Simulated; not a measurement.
# DyTe2As3: a trial structure relaxed, part 2 of 4

Aim: relax a trial structure of DyTe2As3 and see where it ends.

DFT PBE, scalar-relativistic, plane waves, PAW; 4f electrons in the core of a trivalent norm-conserving potential.

### Step 3. Coarse relaxation

input.yaml

```yaml
crystal:
  lattice:
    - [4.76573201, 0.0, 0.0]
    - [-2.382866, 4.12724499, 0.0]
    - [0.0, 0.0, 9.01602861]
  atoms:
    - { symbol: Dy, position: [0.0, 0.0, 0.0] }
    - { symbol: Te, position: [0.0, 0.0, 0.64531199] }
    - { symbol: Te, position: [0.0, 0.0, 0.35468801] }
    - { symbol: As, position: [0.5, 0.0, 0.5] }
    - { symbol: As, position: [0.0, 0.5, 0.5] }
    - { symbol: As, position: [0.5, 0.5, 0.5] }
basis:
  ecutwfc: 630
kpoints:
  mp_grid: { grid: [6, 6, 2] }
hamiltonian:
  xc: pbe
  pseudopotentials:
    kind: paw
    paw: { Dy: "pseudopotentials/pbe/nc/lanthanide_3plus/Dy.nc.paw" }
scf:
  occupations: { method: gaussian, width: 0.1 }
  lower_state_search: "off"
output:
  forces: true
  stress: true
  eigenvalues: true
relax:
  adjacent_minimum: "off"
  f_tol: 0.04
  max_steps: 70
  cell: { stress_tol: 0.4 }
```

Command:

```bash
dft run input.yaml --threads 1 --pin off --max-ram 2560MiB --backend cpu --events-out ev --progress --plain --runs-dir out
```

The program printed:

```text
Warning: RAYON_NUM_THREADS=1 ignored (pool sized by the plan → 1); use --threads N
Dy: read from a norm-conserving record beside PAW files; such a site has no one-centre terms, and under a hybrid no exact exchange with its core (scaled_semilocal), whatever hamiltonian.pseudopotentials.frozen_core_exchange says
Engine: dft, aarch64-unknown-linux-gnu
Pseudopotentials: kind: paw
Pseudopotential: Dy, nc, valence charge 11, recommended cutoff 625.861884 eV (normal), <dir>
Pseudopotential: Te, paw, valence charge 16, recommended cutoff 420 eV (normal), Te.paw
Pseudopotential: As, paw, valence charge 15, recommended cutoff 420 eV (normal), As.paw
Functional definition: PBE
  parameter kappa = 0.804
  parameter beta = 0.06672455060314922
  exchange = pbe_x(kappa = kappa, mu = beta*pi^2/3)
  correlation = pbe_c(beta = beta)
Crystal: 6 atoms, lattice volume = 177.339 Å³
Basis set: ecut = 630 eV, 6349 PW (Γ), exchange–correlation on 80×80×150 points (8 copies of the dense FFT grid, shifted against one another)
Bands: 53, of which v1, the nominal top of the filled ones, is band 44 counted from 1 (43 counted from 0)
Symmetry: 24 space group operations
Space group: P6/mmm (ITA 191), of the structure as read, at distance tolerance 5.6e-5 Å
k-points: 14 of 72
Non-local potential: Dy, projectors of the file, l = 0: 2, l = 1: 2, l = 2: 2, l = 3: 1
Non-local potential: Te, projectors of the file, l = 0: 2, l = 1: 2, l = 2: 2, l = 3: 2
Non-local potential: As, projectors of the file, l = 0: 2, l = 1: 2, l = 2: 3, l = 3: 1
PAW form: soft (Blöchl's): semilocal exchange-correlation on the pseudo side does not see the compensation charge
PAW one-centre angular grid: Te, 590 points (default); XC on 64 Gauss nodes
PAW one-centre angular grid: As, 590 points (default); XC on 64 Gauss nodes
Initial density: superposition of atomic densities (chi_scale 0.1, normalization cell, long waves kept (reshape's long-wave potential 0.52 eV rms))
Initial wavefunctions: pseudopotential atomic-orbital guess
Functional: x = pbe(κ = 0.804, μ = 0.2195149727645171), c = pbe(β = 0.06672455060314922)
SCF iter   1: F=—  HF=-29709.631753 eV  |F-HF|=—  |Δ(HF+E_count)|=         —  Δρ=9.94e-2  dr2=1.92e2  ethr=3.10e-3  ⟨swp⟩=7.0  Hψ=2942  notcnv=0
preconditioner: auto → LDOS  [insulator: Δε(μ)=0.134 eV  Ē_g=7.319 eV  σ=0.100 eV  W_gap=0.54  n_scr=36 (ndim 8)  ℏωp=15.3 eV  f_vac=0.180  D(μ)=4.67/eV (n_scr^D=36)  ε∞_Penn≈5.4  β→1.0]
SCF iter   2: F=—  HF=-29719.348742 eV  |F-HF|=—  |Δ(HF+E_count)|=    9.72e0  Δρ=8.23e-2  dr2=8.86e1  ethr=3.10e-3  ⟨swp⟩=8.2  Hψ=2516  notcnv=0  defer=36
SCF iter   3: F=—  HF=-29710.196445 eV  |F-HF|=—  |Δ(HF+E_count)|=    9.15e0  Δρ=5.11e-2  dr2=5.33e1  ethr=3.10e-3  ⟨swp⟩=6.8  Hψ=2125  notcnv=0  defer=40
SCF iter   4: F=—  HF=-29701.599937 eV  |F-HF|=—  |Δ(HF+E_count)|=    8.60e0  Δρ=3.18e-2  dr2=2.09e1  ethr=3.10e-3  ⟨swp⟩=6.1  Hψ=1499  notcnv=0  defer=39
SCF iter   5: F=—  HF=-29699.149967 eV  |F-HF|=—  |Δ(HF+E_count)|=    2.45e0  Δρ=1.66e-2  dr2=3.09e0  ethr=3.10e-3  ⟨swp⟩=5.0  Hψ=1703  notcnv=0  defer=46
SCF iter   6: F=—  HF=-29698.910774 eV  |F-HF|=—  |Δ(HF+E_count)|=   2.39e-1  Δρ=1.13e-2  dr2=1.37e0  ethr=3.10e-3  ⟨swp⟩=3.2  Hψ=995  notcnv=0  defer=44
SCF iter   7: F=—  HF=-29698.774836 eV  |F-HF|=—  |Δ(HF+E_count)|=   1.36e-1  Δρ=6.10e-3  dr2=7.22e-1  ethr=1.56e-3  ⟨swp⟩=4.4  Hψ=1200  notcnv=0  defer=40
SCF iter   8: F=—  HF=-29699.122735 eV  |F-HF|=—  |Δ(HF+E_count)|=   3.48e-1  Δρ=1.98e-2  dr2=5.49e0  ethr=8.21e-4  ⟨swp⟩=4.1  Hψ=1436  notcnv=0  defer=31  recentre
SCF iter   9: F=—  HF=-29698.749266 eV  |F-HF|=—  |Δ(HF+E_count)|=   3.73e-1  Δρ=3.63e-3  dr2=2.59e-1  ethr=8.21e-4  ⟨swp⟩=4.4  Hψ=1314  notcnv=0  defer=28
SCF iter  10: F=—  HF=-29698.730334 eV  |F-HF|=—  |Δ(HF+E_count)|=   1.89e-2  Δρ=9.31e-4  dr2=8.52e-3  ethr=2.94e-4  ⟨swp⟩=2.8  Hψ=1049  notcnv=0  defer=26
SCF iter  11: F=—  HF=-29698.729338 eV  |F-HF|=—  |Δ(HF+E_count)|=   9.96e-4  Δρ=3.04e-4  dr2=8.57e-4  ethr=9.68e-6  ⟨swp⟩=2.9  Hψ=1079  notcnv=0  defer=25
SCF iter  12: F=—  HF=-29698.729297 eV  |F-HF|=—  |Δ(HF+E_count)|=   4.08e-5  Δρ=1.62e-4  dr2=3.14e-4  ethr=9.74e-7  ⟨swp⟩=2.4  Hψ=909  notcnv=0  defer=25
SCF iter  13: F=—  HF=-29698.729274 eV  |F-HF|=—  |Δ(HF+E_count)|=   2.32e-5  Δρ=3.13e-5  dr2=2.92e-6  ethr=3.57e-7  ⟨swp⟩=2.4  Hψ=888  notcnv=0  defer=25
SCF iter  14: F=—  HF=-29698.729252 eV  |F-HF|=—  |Δ(HF+E_count)|=   2.25e-5  Δρ=1.46e-5  dr2=1.35e-6  ethr=3.32e-9  ⟨swp⟩=3.1  Hψ=1518  notcnv=0  defer=25
SCF iter  15: F=—  HF=-29698.729252 eV  |F-HF|=—  |Δ(HF+E_count)|=   2.14e-8  Δρ=6.58e-6  dr2=2.07e-7  ethr=1.53e-9  ⟨swp⟩=2.5  Hψ=1374  notcnv=0  defer=25
SCF iter  16: F=-29698.729252 eV  HF=-29698.729252 eV  |F-HF|=8.83e-9  |Δ(HF+E_count)|=   2.90e-8  Δρ=1.78e-6  dr2=1.42e-8  ethr=1.14e-10  ⟨swp⟩=14.8  Hψ=3662  notcnv=0
SCF 1 converged in 16 iterations: F = -29698.729252 eV  dr2 = 1.42e-8
relax step   1: F+E_penalty+E_count = -29698.72925174 eV  Δ(F+E_penalty+E_count) = +0.000e0 eV  max|allowed force component| = 8.535e0 eV/Å  Δτ_max = 0.0000 Å  P = +27.098 GPa  Ω = 177.339 Å³  (16 SCF iters, dr2 threshold 1.00e-7 eV, accepted)
Crystal: 6 atoms, lattice volume = 191.033 Å³
Basis set: ecut = 630 eV, 6871 PW (Γ), exchange–correlation on 80×80×150 points (8 copies of the dense FFT grid, shifted against one another)
Initial density: handed on by an earlier stage of this run
Initial wavefunctions: those handed on with the density
iter 1 solved again at ethr=9.78e-4 eV; its pass at ethr=3.10e-3 eV (dr2=8.61e-1 eV) is discarded
SCF iter   1: F=—  HF=-29702.967304 eV  |F-HF|=—  |Δ(HF+E_count)|=         —  Δρ=1.04e-2  dr2=8.69e-1  ethr=9.78e-4  ⟨swp⟩=1.9  Hψ=3882  notcnv=0
preconditioner: auto → LDOS  [metal: Δε(μ)=0.017 eV  Ē_g=7.494 eV  σ=0.100 eV  W_gap=0.09  n_scr=36 (ndim 8)  ℏωp=14.5 eV  f_vac=0.128  D(μ)=11.08/eV (n_scr^D=110)  β→1.0]
SCF iter   2: F=—  HF=-29702.817273 eV  |F-HF|=—  |Δ(HF+E_count)|=   1.50e-1  Δρ=6.27e-3  dr2=1.69e-1  ethr=9.78e-4  ⟨swp⟩=3.4  Hψ=1510  notcnv=0
SCF iter   3: F=—  HF=-29702.860541 eV  |F-HF|=—  |Δ(HF+E_count)|=   4.33e-2  Δρ=3.20e-3  dr2=3.15e-2  ethr=1.92e-4  ⟨swp⟩=3.0  Hψ=1695  notcnv=0  defer=18
SCF iter   4: F=—  HF=-29702.854423 eV  |F-HF|=—  |Δ(HF+E_count)|=   6.12e-3  Δρ=1.06e-3  dr2=5.94e-3  ethr=3.58e-5  ⟨swp⟩=2.7  Hψ=1407  notcnv=0  defer=18
SCF iter   5: F=—  HF=-29702.854027 eV  |F-HF|=—  |Δ(HF+E_count)|=   3.96e-4  Δρ=5.00e-4  dr2=8.45e-4  ethr=6.75e-6  ⟨swp⟩=3.5  Hψ=1310  notcnv=0  defer=18
SCF iter   6: F=—  HF=-29702.853894 eV  |F-HF|=—  |Δ(HF+E_count)|=   1.33e-4  Δρ=1.12e-4  dr2=6.58e-5  ethr=9.60e-7  ⟨swp⟩=2.6  Hψ=1369  notcnv=0  defer=18
SCF iter   7: F=—  HF=-29702.853849 eV  |F-HF|=—  |Δ(HF+E_count)|=   4.45e-5  Δρ=3.17e-5  dr2=3.94e-6  ethr=7.48e-8  ⟨swp⟩=4.0  Hψ=1666  notcnv=0  defer=18
SCF iter   8: F=-29702.853850 eV  HF=-29702.853850 eV  |F-HF|=2.45e-7  |Δ(HF+E_count)|=   1.32e-6  Δρ=1.06e-5  dr2=3.24e-7  ethr=6.82e-10  ⟨swp⟩=12.4  Hψ=3380  notcnv=0
SCF 2 converged in 8 iterations: F = -29702.853850 eV  dr2 = 3.24e-7
relax step   2: F+E_penalty+E_count = -29702.85385005 eV  Δ(F+E_penalty+E_count) = -4.125e0 eV  max|allowed force component| = 3.762e0 eV/Å  Δτ_max = 0.1952 Å  P = +13.932 GPa  Ω = 191.033 Å³  energy of the carried Pulay correction = -1.654e-3 eV  (8 SCF iters, dr2 threshold 6.00e-7 eV, accepted)
Crystal: 6 atoms, lattice volume = 211.111 Å³
Basis set: ecut = 630 eV, 7633 PW (Γ), exchange–correlation on 80×80×150 points (8 copies of the dense FFT grid, shifted against one another)
SCF iter   1: F=—  HF=-29705.069503 eV  |F-HF|=—  |Δ(HF+E_count)|=         —  Δρ=1.14e-2  dr2=3.19e0  ethr=3.10e-3  ⟨swp⟩=8.0  Hψ=2935  notcnv=0
preconditioner: auto → LDOS  [metal: Δε(μ)=0.017 eV  Ē_g=7.434 eV  σ=0.100 eV  W_gap=0.09  n_scr=36 (ndim 8)  ℏωp=14.0 eV  f_vac=0.164  D(μ)=9.12/eV (n_scr^D=68)  β→1.0]
SCF iter   2: F=—  HF=-29704.762910 eV  |F-HF|=—  |Δ(HF+E_count)|=   3.07e-1  Δρ=7.33e-3  dr2=3.13e-1  ethr=3.10e-3  ⟨swp⟩=2.9  Hψ=1051  notcnv=0  defer=26
SCF iter   3: F=—  HF=-29704.832967 eV  |F-HF|=—  |Δ(HF+E_count)|=   7.01e-2  Δρ=3.40e-3  dr2=8.06e-2  ethr=3.56e-4  ⟨swp⟩=3.1  Hψ=1622  notcnv=0  defer=27
SCF iter   4: F=—  HF=-29704.825155 eV  |F-HF|=—  |Δ(HF+E_count)|=   7.81e-3  Δρ=1.12e-3  dr2=5.62e-3  ethr=9.16e-5  ⟨swp⟩=2.1  Hψ=1264  notcnv=0  defer=27
SCF iter   5: F=—  HF=-29704.825653 eV  |F-HF|=—  |Δ(HF+E_count)|=   4.98e-4  Δρ=7.11e-4  dr2=1.92e-3  ethr=6.39e-6  ⟨swp⟩=2.4  Hψ=885  notcnv=0  defer=27
SCF iter   6: F=—  HF=-29704.825969 eV  |F-HF|=—  |Δ(HF+E_count)|=   3.17e-4  Δρ=3.45e-4  dr2=7.86e-4  ethr=2.18e-6  ⟨swp⟩=2.7  Hψ=1300  notcnv=0  defer=27
SCF iter   7: F=—  HF=-29704.825850 eV  |F-HF|=—  |Δ(HF+E_count)|=   1.19e-4  Δρ=1.04e-4  dr2=3.84e-5  ethr=8.93e-7  ⟨swp⟩=3.9  Hψ=1575  notcnv=0  defer=27
SCF iter   8: F=—  HF=-29704.825844 eV  |F-HF|=—  |Δ(HF+E_count)|=   6.48e-6  Δρ=2.20e-5  dr2=1.37e-6  ethr=4.36e-8  ⟨swp⟩=2.4  Hψ=1244  notcnv=0  defer=27
SCF iter   9: F=—  HF=-29704.825845 eV  |F-HF|=—  |Δ(HF+E_count)|=   1.18e-6  Δρ=9.67e-6  dr2=1.04e-6  ethr=6.82e-10  ⟨swp⟩=13.8  Hψ=3425  notcnv=0
SCF iter  10: F=-29704.825845 eV  HF=-29704.825845 eV  |F-HF|=4.11e-10  |Δ(HF+E_count)|=   2.14e-7  Δρ=3.97e-6  dr2=5.86e-8  ethr=6.82e-10  ⟨swp⟩=4.0  Hψ=2752  notcnv=0
SCF 3 converged in 10 iterations: F = -29704.825845 eV  dr2 = 5.86e-8
relax step   3: F+E_penalty+E_count = -29704.82584482 eV  Δ(F+E_penalty+E_count) = -1.972e0 eV  max|allowed force component| = 1.733e0 eV/Å  Δτ_max = 0.1111 Å  P = +5.697 GPa  Ω = 211.111 Å³  energy of the carried Pulay correction = -3.870e-3 eV  (10 SCF iters, dr2 threshold 6.00e-7 eV, accepted)
[... from here on, the SCF cycles and remarks between the steps are left out ...]
relax step   4: F+E_penalty+E_count = -29705.46277735 eV  Δ(F+E_penalty+E_count) = -6.369e-1 eV  max|allowed force component| = 6.795e-1 eV/Å  Δτ_max = 0.1090 Å  P = +1.949 GPa  Ω = 227.087 Å³  energy of the carried Pulay correction = -5.478e-3 eV  (10 SCF iters, dr2 threshold 6.00e-7 eV, accepted)
relax step   5: F+E_penalty+E_count = -29705.65782774 eV  Δ(F+E_penalty+E_count) = -1.951e-1 eV  max|allowed force component| = 5.203e-1 eV/Å  Δτ_max = 0.1153 Å  P = -0.325 GPa  Ω = 241.197 Å³  energy of the carried Pulay correction = -6.798e-3 eV  (9 SCF iters, dr2 threshold 6.00e-7 eV, accepted)
relax step   6: F+E_penalty+E_count = -29705.78179406 eV  Δ(F+E_penalty+E_count) = -1.240e-1 eV  max|allowed force component| = 3.544e-1 eV/Å  Δτ_max = 0.1339 Å  P = -0.168 GPa  Ω = 241.147 Å³  energy of the carried Pulay correction = -6.793e-3 eV  (8 SCF iters, dr2 threshold 6.00e-7 eV, accepted)
relax step   7: F+E_penalty+E_count = -29705.89935223 eV  Δ(F+E_penalty+E_count) = -1.176e-1 eV  max|allowed force component| = 1.962e-1 eV/Å  Δτ_max = 0.1894 Å  P = +0.472 GPa  Ω = 240.763 Å³  energy of the carried Pulay correction = -6.759e-3 eV  (8 SCF iters, dr2 threshold 6.00e-7 eV, accepted)
relax step   8: F+E_penalty+E_count = -29705.91123641 eV  Δ(F+E_penalty+E_count) = -1.188e-2 eV  max|allowed force component| = 1.683e-1 eV/Å  Δτ_max = 0.0533 Å  P = -0.274 GPa  Ω = 245.955 Å³  energy of the carried Pulay correction = -7.224e-3 eV  (7 SCF iters, dr2 threshold 6.00e-7 eV, accepted)
relax step   9: F+E_penalty+E_count = -29705.92209447 eV  Δ(F+E_penalty+E_count) = -1.086e-2 eV  max|allowed force component| = 1.733e-2 eV/Å  Δτ_max = 0.0094 Å  P = +0.018 GPa  Ω = 244.233 Å³  energy of the carried Pulay correction = -7.071e-3 eV  (6 SCF iters, dr2 threshold 6.00e-7 eV, accepted)
relax step  10: F+E_penalty+E_count = -29705.99370817 eV  Δ(F+E_penalty+E_count) = -7.161e-2 eV  max|allowed force component| = 1.387e-2 eV/Å  Δτ_max = 0.0000 Å  P = +0.323 GPa  Ω = 244.233 Å³  stress off target by 5.41e-1 GPa  SCF on the basis re-selected at this cell (its energy is not comparable with the rows above)  (7 SCF iters)
relax step  11: F+E_penalty+E_count = -29705.99806292 eV  Δ(F+E_penalty+E_count) = -4.355e-3 eV  max|allowed force component| = 1.057e-2 eV/Å  Δτ_max = 0.0228 Å  P = -0.116 GPa  Ω = 248.847 Å³  energy of the carried Pulay correction = -4.772e-4 eV  (6 SCF iters, dr2 threshold 6.00e-7 eV, accepted)
Basis set: ecut = 630 eV, 8973 PW (Γ), exchange–correlation on 90×90×192 points (8 copies of the dense FFT grid, shifted against one another)
iter 1 solved again at ethr=4.93e-8 eV; its pass at ethr=3.10e-3 eV (dr2=4.34e-5 eV) is discarded
SCF iter   1: F=—  HF=-29705.998556 eV  |F-HF|=—  |Δ(HF+E_count)|=         —  Δρ=2.71e-5  dr2=2.70e-7  ethr=4.93e-8  ⟨swp⟩=6.3  Hψ=5638  notcnv=0
preconditioner: auto → LDOS  [metal: Δε(μ)=0.020 eV  Ē_g=6.635 eV  σ=0.100 eV  W_gap=0.11  n_scr=50 (ndim 8)  ℏωp=12.9 eV  f_vac=0.215  D(μ)=8.14/eV (n_scr^D=50)  β→1.0]
SCF iter   2: F=—  HF=-29705.998574 eV  |F-HF|=—  |Δ(HF+E_count)|=   1.79e-5  Δρ=2.75e-6  dr2=2.14e-8  ethr=3.07e-10  ⟨swp⟩=3.1  Hψ=1605  notcnv=0
SCF iter   3: F=—  HF=-29705.998574 eV  |F-HF|=—  |Δ(HF+E_count)|=   4.25e-9  Δρ=1.34e-6  dr2=1.63e-8  ethr=4.36e-12  ⟨swp⟩=11.4  Hψ=3659  notcnv=0
SCF iter   4: F=-29705.998574 eV  HF=-29705.998574 eV  |F-HF|=1.73e-8  |Δ(HF+E_count)|=   2.53e-8  Δρ=7.20e-7  dr2=1.17e-9  ethr=4.36e-12  ⟨swp⟩=4.6  Hψ=3083  notcnv=0
SCF 12 converged in 4 iterations: F = -29705.998574 eV  dr2 = 1.17e-9
relax step  12: F+E_penalty+E_count = -29705.99857378 eV  Δ(F+E_penalty+E_count) = -5.109e-4 eV  max|allowed force component| = 1.065e-2 eV/Å  Δτ_max = 0.0000 Å  P = -0.115 GPa  Ω = 248.847 Å³  stress off target by 1.54e-1 GPa  SCF on the basis re-selected at this cell (its energy is not comparable with the rows above)  (4 SCF iters)
basis re-selected at this cell: Δ(F+E_penalty+E_count) = -5.109e-4 eV, ΔP = +0.001 GPa vs the last step (what re-selecting the basis moved, of the pressure what is left beyond the Pulay correction that the steps carried, after the strain that the cell walked since its last selection, with what the two solves' SCF thresholds leave and, on support functions, any second-order correction that the steps lacked; it is no measure of the basis error at this ecutwfc). The dense FFT grid was sized anew with the basis: this SCF ran on 45×45×96 points, the steps before it on 45×45×90, so part of this shift can come from that change (see relax.cell in the input reference). This SCF's stress stands 1.54e-1 GPa from its target on what of the cell is left free (relax.cell.stress_tol is 4.00e-1 GPa) and its largest allowed force component is 1.07e-2 eV/Å (relax.f_tol is 4.00e-2 eV/Å): within both
SCF converged after 4 iterations
Free energy (F): -29705.998574 eV
Harris-Foulkes:  -29705.998574 eV  (|F-HF|=1.73e-8)
Internal energy: -29705.957874 eV  (E = F + TS)
E sigma→0 (E₀):  -29705.978224 eV
Entropy (-TS):   -0.040700 eV (-6.783 meV/atom)
Fermi energy:    4.626398 eV
--- Per-component energies (eV) ---
  E_band       = -1779.195866
  E_kinetic    = 948.500521
  E_local      = -15351.093621  (includes V_loc(G=0)·N_el)
  E_nonlocal   = -2608.366396
  E_hartree    = 7966.103640
  E_xc         = -777.997419
  E_vxc        = -638.467880  (∫ρ·V_xc dr)
  E_paw        = -14828.861146  (= ΣΔE_a)
  E_vpaw       = -61.972977  (= ΣTr[D̂ρ^β])
  E_aug_tail   = 0.000049  (compensation charges beyond the density's cutoff)
  E_ewald      = -5054.243503
  E_smearing   = -0.040700  (= −TS)
  E_closure    = -0.000000  (closes the sum)
  Σ components = -29705.998574   (vs F -29705.998574, Δ=0.00e0)
--- Forces (eV/Å), atoms counted from 1 ---
  atom   1  Dy     0.00000000    -0.00000000     0.00000000
  atom   2  Te     0.00000000     0.00000000     0.01065171
  atom   3  Te    -0.00000000    -0.00000000    -0.01065171
  atom   4  As     0.00000000     0.00000000     0.00000000
  atom   5  As     0.00000000    -0.00000000     0.00000000
  atom   6  As    -0.00000000    -0.00000000     0.00000000
  max |Σ_I F_I| component: 3.47e-18 eV/Å
--- Stress (GPa, compression-positive) ---
       -0.153725      -0.000000       0.000000
       -0.000000      -0.153725      -0.000000
        0.000000      -0.000000      -0.036071
  P = ⅓ Tr σ = -0.1145 GPa (-1.145 kbar)
--- Band table (eV; the first three rows and the last of 14) ---
  k-point 0: bands = ["-44.0033", "-31.7562", "-31.7297", "-31.7297", "-31.6589", "-31.6158", "-31.6158", "-31.6153", "-31.6076", "-31.6076", "-31.5807", "-31.5807", "-31.5740", "-31.5586", "-31.5586", "-31.5472", "-30.9985", "-30.9947", "-30.9925", "-30.9925", "-30.9925", "-30.9925", "-30.9797", "-30.9797", "-30.9796", "-30.9796", "-19.8837", "-19.8837", "-19.4617", "-9.6082", "-5.1583", "-4.9791", "-3.6805", "-3.6805", "-2.4354", "0.7234", "0.7234", "0.8356", "2.1413", "3.9010", "3.9010", "3.9983", "4.5278", "4.6566", "4.6566", "5.6308", "5.6308", "6.1501", "6.1501", "7.4011", "7.4011", "8.0424", "9.2862"]
  k-point 1: bands = ["-44.0033", "-31.7562", "-31.7297", "-31.7297", "-31.6589", "-31.6158", "-31.6158", "-31.6153", "-31.6076", "-31.6076", "-31.5807", "-31.5807", "-31.5740", "-31.5586", "-31.5586", "-31.5472", "-30.9985", "-30.9947", "-30.9925", "-30.9925", "-30.9925", "-30.9925", "-30.9796", "-30.9796", "-30.9796", "-30.9796", "-19.8837", "-19.8837", "-19.4617", "-9.6077", "-5.2750", "-4.8421", "-3.6805", "-3.6805", "-2.4354", "0.5324", "0.7211", "0.7211", "2.9782", "3.5943", "4.1241", "4.1241", "4.2381", "4.3467", "4.3467", "5.6236", "5.6236", "6.1612", "6.1612", "7.6427", "7.6427", "8.4273", "8.8332"]
  k-point 2: bands = ["-44.0033", "-31.7481", "-31.7266", "-31.7182", "-31.6553", "-31.6160", "-31.6141", "-31.6134", "-31.6129", "-31.6080", "-31.5841", "-31.5817", "-31.5753", "-31.5656", "-31.5634", "-31.5540", "-30.9985", "-30.9947", "-30.9925", "-30.9925", "-30.9924", "-30.9924", "-30.9797", "-30.9797", "-30.9796", "-30.9796", "-19.8853", "-19.8841", "-19.4615", "-9.4355", "-5.1698", "-4.9447", "-4.9425", "-3.8430", "-1.2063", "0.8585", "0.9449", "1.2794", "2.4391", "3.4970", "3.7679", "3.8708", "4.5837", "4.6379", "4.6718", "5.1161", "5.6490", "6.0353", "6.3251", "7.4406", "7.5138", "8.5238", "9.6406"]
  k-point 13: bands = ["-44.0032", "-31.7060", "-31.6907", "-31.6907", "-31.6299", "-31.6299", "-31.6290", "-31.6290", "-31.6132", "-31.5995", "-31.5971", "-31.5882", "-31.5882", "-31.5849", "-31.5849", "-31.5765", "-30.9985", "-30.9947", "-30.9924", "-30.9924", "-30.9924", "-30.9924", "-30.9797", "-30.9797", "-30.9796", "-30.9796", "-19.8882", "-19.8882", "-19.4608", "-7.8616", "-7.8616", "-5.2420", "-5.1264", "-4.2080", "1.8957", "1.8957", "1.9777", "1.9777", "2.2051", "2.5683", "3.4015", "3.4015", "4.4417", "4.4417", "4.9918", "5.7662", "6.1008", "6.1008", "6.3803", "7.1643", "7.1643", "7.7084", "7.7084"]
--- Relaxed structure (10 steps of the walk, 10 accepted, 2 SCFs on fresh bases) ---
  F+E_penalty+E_count = -29705.99857378 eV   max|allowed force component| = 1.065e-2 eV/Å   (the final SCF, on the basis selected at the relaxed cell)
  cell:  # Å, volume = 248.8465 Å³
    - [5.103040221238761, -3.0910693461014576e-9, 1.5737657681646141e-26]
    - [-2.551520107942436, 4.419362469672063, -2.2500436101860714e-17]
    - [2.266498714750135e-33, -4.9152540276744146e-17, 11.034253938701827]
  atoms:
    - { symbol: Dy, position: [-1.2686463595280182e-35, -1.3498885561762656e-34, -5.130783706853706e-19] }
    - { symbol: Te, position: [-2.063461505388219e-18, -4.1269230151062275e-18, 0.7474088430216855] }
    - { symbol: Te, position: [2.06346150538822e-18, 4.126923015106228e-18, 0.25259115697831475] }
    - { symbol: As, position: [0.5, 6.161309738562864e-26, 0.5] }
    - { symbol: As, position: [3.053609772598278e-17, 0.5, 0.5] }
    - { symbol: As, position: [0.5000000000000001, 0.5000000000000001, 0.5] }
```

It took 2.9 min on 1 thread of Arm Neoverse V2, shared host; peak memory 0.72 GiB.

Step by step:

```
step  energy from step 1 (eV/cell)  largest force component (eV/Å)  pressure (GPa)  volume (Å³)
   1                        0.0000                          8.5351           27.10       177.34
   2                       -4.1246                          3.7619           13.93       191.03
   3                       -6.0966                          1.7334            5.70       211.11
   4                       -6.7335                          0.6795            1.95       227.09
   5                       -6.9286                          0.5203           -0.33       241.20
   6                       -7.0525                          0.3544           -0.17       241.15
   7                       -7.1701                          0.1962            0.47       240.76
   8                       -7.1820                          0.1683           -0.27       245.96
   9                       -7.1928                          0.0173            0.02       244.23
  10                       -7.2645                          0.0139            0.32       244.23
  11                       -7.2688                          0.0106           -0.12       248.85
  12                       -7.2693                          0.0107           -0.11       248.85
```

Step 1 is the start. Steps 10, 12 each repeat the geometry before them on a plane-wave basis chosen anew, so the energy can jump there without any move.

|  | before | after | change |
| --- | --- | --- | --- |
| a (Å) | 4.766 | 5.103 | +7.1 % |
| b (Å) | 4.766 | 5.103 | +7.1 % |
| c (Å) | 9.016 | 11.034 | +22.4 % |
| volume (Å³/atom) | 29.56 | 41.47 | +40.3 % |
| shortest distance (Å) | 2.383 | 2.552 | +7.1 % |
| space group (0.01 Å) | P6/mmm | P6/mmm | same |

The end holds layers, chains or molecules that no bond joins, and this functional has no dispersion term, so the space between them comes out too large.

Forces and stress were held to the start's 24 operations: a distortion of lower symmetry was not tested.

(Continued in part 3 of 4.)
